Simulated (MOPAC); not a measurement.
**PM6-D3 run of GaH2SOF (SMILES [OH][Ga]([F])[SH])**

What is the vertical ionisation energy of GaH2SOF at PM6-D3? 

The calculation is run with MOPAC 23.2.5.

2 further runs of the same task are left out: 2 set aside as unsound or not needed.

## (1) The structure to begin with

The species is GaH2SOF (6 atoms), meant as a singlet with charge 0. As SMILES, `[OH][Ga]([F])[SH]`. Geometry: optimised at PM6-D3. This is one conformer, not always the lowest.

Bond lengths: O1–Ga2 1.789 Å, Ga2–F3 1.739 Å, Ga2–S4 2.201 Å, O1–H5 0.960 Å, S4–H6 1.356 Å. Angles: O1–Ga2–F3 108.9°, O1–Ga2–S4 128.6°, F3–Ga2–S4 122.5°, Ga2–O1–H5 121.7°, Ga2–S4–H6 100.9°.

## (2) Vibrational wavenumbers at PM6-D3

run.mop

```
PM6-D3 THERMO(298,398,100) FORCE AUX(PRECISION=9) THREADS=1

[OH][Ga]([F])[SH]
O 1.096927 1 -0.267521 1 -1.197574 1
Ga 0.315266 1 -0.434668 1 0.402666 1
F 1.221111 1 -1.572173 1 1.355754 1
S -1.488989 1 0.570690 1 1.162116 1
H 0.745686 1 0.318044 1 -1.871887 1
H -1.827278 1 1.333931 1 0.092988 1
```

Started as:

```console
mopac run.mop
```

run.out:

```text
MOPAC v23.2.5
PM6-D3 CALCULATION RESULTS
[...]
           Empirical Formula: H2 O Ga F S  =     6 atoms
      MOLECULAR POINT GROUP   :   Cs
[...]
 DIPOLE           X         Y         Z       TOTAL
 POINT-CHG.    -0.178    -4.380     0.000     4.383
 HYBRID        -0.190     0.226    -0.000     0.295
 SUM           -0.369    -4.154     0.000     4.170
          GRADIENT NORM =   0.00331
[...]
          ZERO POINT ENERGY      13.701 KCAL/MOL
[...]
 FREQUENCY           110.92         Ga2 -- S 4         +51.7% (285.1%)      0.0%
[...]
 FREQUENCY           135.45         O 1 -- Ga2         +35.6% ( 73.7%)      0.0%
[...]
 FREQUENCY           778.16         S 4 -- H 6         +85.1% ( 93.0%)      0.9%
[...]
 FREQUENCY           855.61         O 1 -- H 5         +72.4% ( 90.5%)     31.0%
[...]
 FREQUENCY          2439.95         O 1 -- H 5         +99.6% (100.0%)     97.7%
[...]
 FREQUENCY          2655.07         S 4 -- H 6         +99.9% (100.0%)    100.0%
[...]
   TEMP. (K)   PARTITION FUNCTION   H.O.F.    ENTHALPY  HEAT CAPACITY ENTROPY
                                   KCAL/MOL   CAL/MOLE    CAL/K/MOL  CAL/K/MOL
 298.00  VIB.     0.2406D+02                  2236.3074    13.3337    13.8244
         ROT.     0.1528D+06                   888.2803     2.9808    26.7018
         INT.     0.3676D+07                  3124.5877    16.3145    40.5263
         TRA.     0.1581D+28                  1480.4672     4.9680    40.6933
         TOT.                     -122.682    4605.0549    21.2825    81.2195
 298.00  VIB.     0.2406D+02                  2236.3074    13.3337    13.8244
         ROT.     0.1528D+06                   888.2803     2.9808    26.7018
[...]
           FORCE CONSTANT IN CARTESIAN COORDINATES (Millidynes/A)
    ATOM   CHEMICAL       X               Y               Z
   NUMBER   SYMBOL  FORCE CONSTANT  FORCE CONSTANT  FORCE CONSTANT
      1       O        5.206002        2.176131        0.118025
      2      Ga        6.343521        6.621500        0.374586
      3       F        0.656861        4.491706        0.071940
      4       S        3.428884        4.129083        0.052567
      5       H        1.639531        2.094138        0.060833
      6       H        1.847007        2.554251        0.020581
[...]
 * JOB ENDED NORMALLY *
[...]
```

It took 0.12 s on 1 thread of Arm Neoverse V1, shared host.

## (3) The doublet cation: the energy at PM6-D3

run.mop

```
UHF DOUBLET 1SCF DISP CHARGE=1 PM6-D3 THREADS=1 AUX(PRECISION=6)


O      1.096927 1    -0.267521 1    -1.197574 1
Ga     0.315266 1    -0.434668 1     0.402666 1
F      1.221111 1    -1.572173 1     1.355754 1
S     -1.488989 1     0.570690 1     1.162116 1
H      0.745686 1     0.318044 1    -1.871887 1
H     -1.827278 1     1.333931 1     0.092988 1
```

Started as:

```console
mopac run.mop
```

run.out, shortened:

```text
MOPAC v23.2.5
PM6-D3 CALCULATION RESULTS
[...]
           Empirical Formula: H2 O Ga F S  =     6 atoms
      MOLECULAR POINT GROUP   :   Cs
[...]
     SCF FIELD WAS ACHIEVED
[...]
                              SUM =        105.28181 KCAL/MOL = FINAL HEAT OF FORMATION
          TOTAL ENERGY            =      -1015.74996 EV
          ELECTRONIC ENERGY       =      -2114.94596 EV
          CORE-CORE REPULSION     =       1099.19600 EV
          COSMO AREA              =        115.16 SQUARE ANGSTROMS
          COSMO VOLUME            =         99.22 CUBIC ANGSTROMS
          IONIZATION POTENTIAL    =         16.446048 EV
          ALPHA SOMO LUMO (EV)    =        -16.918 -7.498
          BETA  SOMO LUMO (EV)    =        -16.446 -9.399
          NO. OF ALPHA ELECTRONS  =         12
          NO. OF BETA  ELECTRONS  =         11
          MOLECULAR WEIGHT        =        138.8086         POINT GROUP:  Cs
[...]
                             CARTESIAN COORDINATES
   1    O        1.096927000    -0.267521000    -1.197574000
   2   Ga        0.315266000    -0.434668000     0.402666000
   3    F        1.221111000    -1.572173000     1.355754000
   4    S       -1.488989000     0.570690000     1.162116000
   5    H        0.745686000     0.318044000    -1.871887000
   6    H       -1.827278000     1.333931000     0.092988000
           Empirical Formula: H2 O Ga F S  =     6 atoms
      MOLECULAR POINT GROUP   :   Cs
[...]
              NET ATOMIC CHARGES AND DIPOLE CONTRIBUTIONS
  ATOM NO.   TYPE          CHARGE      No. of ELECS.   s-Pop       p-Pop       d-Pop
    1          O          -0.434978        6.4350     1.77047     4.66451
    2         Ga           0.453919        2.5461     1.19126     1.35482
    3          F          -0.122261        7.1223     1.96983     5.15243
    4          S           0.564708        5.4353     1.89517     3.36216     0.17795
    5          H           0.338973        0.6610     0.66103
    6          H           0.199638        0.8004     0.80036
 DIPOLE           X         Y         Z       TOTAL
 POINT-CHG.    -7.380     5.419     0.350     9.162
 HYBRID         0.027     0.016    -0.078     0.084
 SUM           -7.352     5.435     0.273     9.147
[...]
                    (S**2)  =    0.771715
[...]
 * JOB ENDED NORMALLY *
[...]
```

It took 0.04 s on 1 thread of Arm Neoverse V1, shared host.

## (4) Summary of results

Level: PM6-D3.

| quantity | value |
| --- | --- |
| run 2, PM6-D3: heat of formation | -122.7 kcal/mol |
| run 2, PM6-D3: lowest harmonic wavenumber | 111 cm⁻¹ |
| run 2, PM6-D3: highest harmonic wavenumber | 2655 cm⁻¹ |
| run 2, PM6-D3: zero-point energy | 57.3 kJ/mol |
| doublet cation: total energy | -37.32812 Eh |
| doublet cation: HOMO energy (over α and β) | -16.45 eV |
| doublet cation: LUMO energy (over α and β) | -9.40 eV |
| doublet cation: dispersion energy | -2.67 kJ/mol |
| doublet cation: heat of formation | 105.3 kcal/mol |
| doublet cation: ⟨S²⟩ | 0.772 |
| vertical ionisation energy (to the doublet cation) | 9.885 eV |

Removing an electron at fixed nuclei costs 9.89 eV (954 kJ/mol). All 12 modes (run 2, PM6-D3) are real, so the shape is a minimum at this level.
